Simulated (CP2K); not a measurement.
# C3H7GaO (SMILES C=[C](O)[GaH][CH3]): GFN2-xTB

Aim: the energy change on altering one bond length of C3H7GaO at GFN2-xTB, from 2 runs. 

The calculation is run with CP2K 2026.2.

2 further runs of the same task are left out: 2 set aside as unsound or not needed.

**1. Starting point**

The species is C3H7GaO (12 atoms), meant as a singlet with charge 0. As SMILES, `C=[C](O)[GaH][CH3]`. The shape comes from GFN2-xTB, which is rough for such elements, and wasn't checked as a minimum. This is one conformer, not always the lowest.

Bond lengths: C1–C2 1.320 Å, C2–O3 1.424 Å, C2–Ga4 1.995 Å, Ga4–C5 2.024 Å, C1–H6 1.085 Å, C1–H7 1.075 Å, O3–H8 0.971 Å, Ga4–H9 1.570 Å, C5–H10 1.092 Å, C5–H11 1.093 Å, C5–H12 1.093 Å. Some angles: C1–C2–O3 120.4°, C1–C2–Ga4 160.8°, O3–C2–Ga4 78.8°, C2–Ga4–C5 122.0°, C2–C1–H6 122.6°, C2–C1–H7 120.7°, C2–O3–H8 111.0°, C2–Ga4–H9 111.3°, C5–Ga4–H9 125.9°, Ga4–C5–H10 111.5°.

**2. Energy and gradient at GFN2-xTB**

File job.inp:

```
&FORCE_EVAL
    METHOD Quickstep
    &DFT
        CHARGE 0
        MULTIPLICITY 1
        &QS
            METHOD XTB
            EPS_DEFAULT 1.0E-10
            &XTB
                GFN_TYPE TBLITE
                &TBLITE
                    METHOD GFN2
                &END TBLITE
                CHECK_ATOMIC_CHARGES F
            &END XTB
        &END QS
        &POISSON
            PERIODIC NONE
            POISSON_SOLVER ANALYTIC
        &END POISSON
        &SCF
            SCF_GUESS ATOMIC
            EPS_SCF 1.0E-06
            MAX_SCF 150
            ADDED_MOS 8
            &DIAGONALIZATION
                ALGORITHM STANDARD
            &END DIAGONALIZATION
            &MIXING
                METHOD DIRECT_P_MIXING
                ALPHA 0.4
            &END MIXING
        &END SCF
        &PRINT
            &MOMENTS
                PERIODIC F
                REFERENCE COM
                MAX_MOMENT 1
            &END MOMENTS
            &MO ON
                ENERGIES T
                OCCUPATION_NUMBERS T
                NDIGITS 6
                &EACH
                    QS_SCF 0
                &END EACH
                ADD_LAST NUMERIC
            &END MO
            &HIRSHFELD OFF
            &END HIRSHFELD
        &END PRINT
    &END DFT
    # atoms, cell and kinds
    &SUBSYS
        &CELL
            ABC [angstrom] 13.4 14.5 14.8
            PERIODIC NONE
        &END CELL
        &COORD
            C      6.050110     5.557485     9.052685
            C      6.597090     6.033685     7.949215
            O      7.983520     5.838405     7.690095
            Ga     6.793400     6.945885     6.185535
            C      7.283800     8.904055     6.040815
            H      6.618040     5.006575     9.795645
            H      5.004320     5.704275     9.254475
            H      8.395680     5.305035     8.388725
            H      6.780200     5.911355     5.004355
            H      6.459240     9.493425     5.633425
            H      8.150100     9.053785     5.391135
            H      7.524380     9.297015     7.032405
        &END COORD
    &END SUBSYS
    # extra output
    &PRINT
        &FORCES ON
        &END FORCES
    &END PRINT
&END FORCE_EVAL

&GLOBAL
    PROJECT job
    RUN_TYPE ENERGY_FORCE
    PRINT_LEVEL MEDIUM
&END GLOBAL
```

The run is started by

```bash
$ OMP_NUM_THREADS=1 cp2k.psmp job.inp > job.out
```

The program printed:

```text
CP2K| version string:                                       CP2K version 2026.2
[...]
 GLOBAL| Method name                                                        CP2K
[...]
 GLOBAL| Run type                                                   ENERGY_FORCE
[...]
                             - Atoms:                                         12
[...]
                             - Spherical basis functions:                     32
[...]
 Number of electrons:                                                         28
[...]
  *** SCF run converged in    14 steps ***
[...]
  Fermi energy:                                                -0.24098888515109
[...]
 TB_DIPOLE| Moment [Debye]          0.58290541       0.63032070       0.87283750
 TB_DIPOLE| Derivative [a.u.]       0.00000000       0.00000000       0.00000000
[...]
 ENERGY| Total FORCE_EVAL ( QS ) energy [hartree]            -15.182750576899364
 FORCES| Atomic forces [hartree/bohr]
 FORCES|   Atom     x               y               z               |f|
 FORCES|      1 -1.39618715E-04 -1.18928129E-05  1.53961510E-04   2.08180141E-04
 FORCES|      2  1.28999562E-04  1.11753820E-04 -2.55000262E-04   3.06846765E-04
 FORCES|      3  1.46622405E-04 -2.50989537E-04  2.82718237E-04   4.05491651E-04
 FORCES|      4  1.34208269E-04  5.71301112E-05  1.01925676E-04   1.77945364E-04
 FORCES|      5  1.70645072E-05 -4.98997658E-05 -1.01662326E-04   1.14526907E-04
 FORCES|      6  7.28553879E-05 -4.06264880E-05  9.36318152E-05   1.25400701E-04
 FORCES|      7 -1.43119939E-04 -6.90323439E-05  8.56003059E-05   1.80488764E-04
 FORCES|      8 -1.68648233E-04  2.76550920E-04 -3.91535493E-04   5.08156158E-04
 FORCES|      9 -2.08408459E-05 -8.00623990E-05 -6.90598433E-05   1.07766370E-04
 FORCES|     10 -3.68862321E-05  4.93487981E-05 -7.95015836E-05   1.00580315E-04
 FORCES|     11 -2.71101395E-05 -1.77865559E-05  1.81956805E-05   3.71806942E-05
 FORCES|     12  3.64739734E-05  2.55062534E-05  1.60726283E-04   1.66774872E-04
 FORCES| Sum    -3.40168432E-18 -8.57739444E-17 -2.30392962E-18
[...]
```

It took 1 s on 1 thread of Intel Xeon Platinum 8259CL at 2.50GHz (Skylake/Cascade Lake), shared host; peak memory 0.19 GiB.

**3. The distorted shape**

File gas.inp:

```
&FORCE_EVAL
    METHOD QS
    &DFT
        CHARGE 0
        MULTIPLICITY 1
        &QS
            METHOD XTB
            EPS_DEFAULT 1.0E-10
            &XTB
                GFN_TYPE TBLITE
                &TBLITE
                    METHOD GFN2
                &END TBLITE
                CHECK_ATOMIC_CHARGES F
            &END XTB
        &END QS
        &POISSON
            PERIODIC NONE
            POISSON_SOLVER ANALYTIC
        &END POISSON
        &SCF
            SCF_GUESS ATOMIC
            EPS_SCF 1.0E-06
            MAX_SCF 150
            ADDED_MOS 8
            &DIAGONALIZATION
                ALGORITHM STANDARD
            &END DIAGONALIZATION
            &MIXING
                METHOD DIRECT_P_MIXING
                ALPHA 0.4
            &END MIXING
        &END SCF
        &PRINT
            &MOMENTS
                PERIODIC F
                REFERENCE COM
                MAX_MOMENT 1
            &END MOMENTS
            &MO ON
                ENERGIES T
                OCCUPATION_NUMBERS T
                NDIGITS 6
                &EACH
                    QS_SCF 0
                &END EACH
                ADD_LAST NUMERIC
            &END MO
            &HIRSHFELD OFF
            &END HIRSHFELD
        &END PRINT
    &END DFT
    &SUBSYS
        &CELL
            ABC [angstrom] 13.8 14.7 14.8
            PERIODIC NONE
        &END CELL
        &COORD
            C      6.044028     5.774942     9.052685
            C      6.591008     6.251142     7.949215
            O      7.977438     6.055862     7.690095
            Ga     6.787318     7.163342     6.185535
            C      7.277718     9.121512     6.040815
            H      6.611958     5.224032     9.795645
            H      4.998238     5.921732     9.254475
            H      8.801762     4.989118     9.087362
            H      6.774118     6.128812     5.004355
            H      6.453158     9.710882     5.633425
            H      8.144018     9.271242     5.391135
            H      7.518298     9.514472     7.032405
        &END COORD
    &END SUBSYS
    &PRINT
        &FORCES ON
        &END FORCES
    &END PRINT
&END FORCE_EVAL

&GLOBAL
    PROJECT_NAME gas
    RUN_TYPE ENERGY_FORCE
    PRINT_LEVEL MEDIUM
&END GLOBAL
```

The run is started by

```bash
$ OMP_NUM_THREADS=1 cp2k.psmp gas.inp > gas.out
```

The program printed:

```text
CP2K| version string:                                       CP2K version 2026.2
[...]
 GLOBAL| Method name                                                        CP2K
[...]
 GLOBAL| Run type                                                   ENERGY_FORCE
[...]
                             - Atoms:                                         12
[...]
                             - Spherical basis functions:                     32
[...]
 Number of electrons:                                                         28
[...]
  *** SCF run converged in    18 steps ***
[...]
  Fermi energy:                                                -0.36600789536786
[...]
 TB_DIPOLE| Moment [Debye]         -0.91539849       1.31944186       0.60537494
 TB_DIPOLE| Derivative [a.u.]       0.00000000       0.00000000       0.00000000
[...]
 ENERGY| Total FORCE_EVAL ( QS ) energy [hartree]            -15.068877313260742
 FORCES| Atomic forces [hartree/bohr]
 FORCES|   Atom     x               y               z               |f|
 FORCES|      1 -1.33981523E-02  9.91153233E-03 -1.13317679E-02   2.01533600E-02
 FORCES|      2  7.17520766E-02 -2.99123835E-02  2.22631222E-02   8.08625859E-02
 FORCES|      3 -5.18402145E-02 -1.31765794E-03  2.29296283E-02   5.67001933E-02
 FORCES|      4  1.55501580E-02 -3.37048414E-03 -4.00943025E-03   1.64086291E-02
 FORCES|      5 -2.50186321E-03  1.41315203E-03  1.03916724E-03   3.05551743E-03
 FORCES|      6  7.70105185E-03 -2.94052224E-04 -4.22222556E-03   8.78748286E-03
 FORCES|      7 -2.76476471E-03 -2.64614013E-04  1.96908299E-03   3.40458989E-03
 FORCES|      8 -2.19974691E-02  2.43933422E-02 -2.98512866E-02   4.43849423E-02
 FORCES|      9 -2.77914165E-03 -8.86152000E-06  7.24770463E-04   2.87210708E-03
 FORCES|     10  1.75901034E-05  5.76809599E-04 -3.30417197E-04   6.64976879E-04
 FORCES|     11 -1.89865181E-04 -1.13512663E-03  2.44985855E-04   1.17668148E-03
 FORCES|     12  4.50593976E-04  8.34374948E-06  5.74370416E-04   7.30072547E-04
 FORCES| Sum     1.94289029E-16 -1.61952700E-16 -1.53631448E-16
[...]
```

Wall time 1 s (1 thread of Intel Xeon Platinum 8259CL at 2.50GHz (Skylake/Cascade Lake), shared host); peak memory 0.19 GiB.

**4. Outcome**

Level: GFN2-xTB.

| quantity | value |
| --- | --- |
| first shape: total energy | -15.18275 Eh |
| first shape: dipole moment (from atomic charges alone) | 1.22 D |
| first shape: HOMO energy | -10.47 eV |
| first shape: LUMO energy | -5.66 eV |
| first shape: HOMO–LUMO gap | 4.81 eV |
| first shape: largest force on an atom | 0.026 eV/Å |
| distorted shape: total energy | -15.06888 Eh |
| distorted shape: dipole moment (from atomic charges alone) | 1.72 D |
| distorted shape: HOMO energy | -10.64 eV |
| distorted shape: LUMO energy | -9.28 eV |
| distorted shape: HOMO–LUMO gap | 1.36 eV |
| distorted shape: largest force on an atom | 4.158 eV/Å |
| energy change with the O3–H8 bond stretched from 0.971 to 1.942 Å | 3.099 eV |

With the O3–H8 bond stretched from 0.971 to 1.942 Å the energy rises by 3.10 eV (71 kcal/mol). The dipole (first shape) comes from point charges on the atoms alone, without atomic dipoles, so it is partial. The dipole (distorted shape) comes from point charges on the atoms alone, without atomic dipoles, so it is partial.
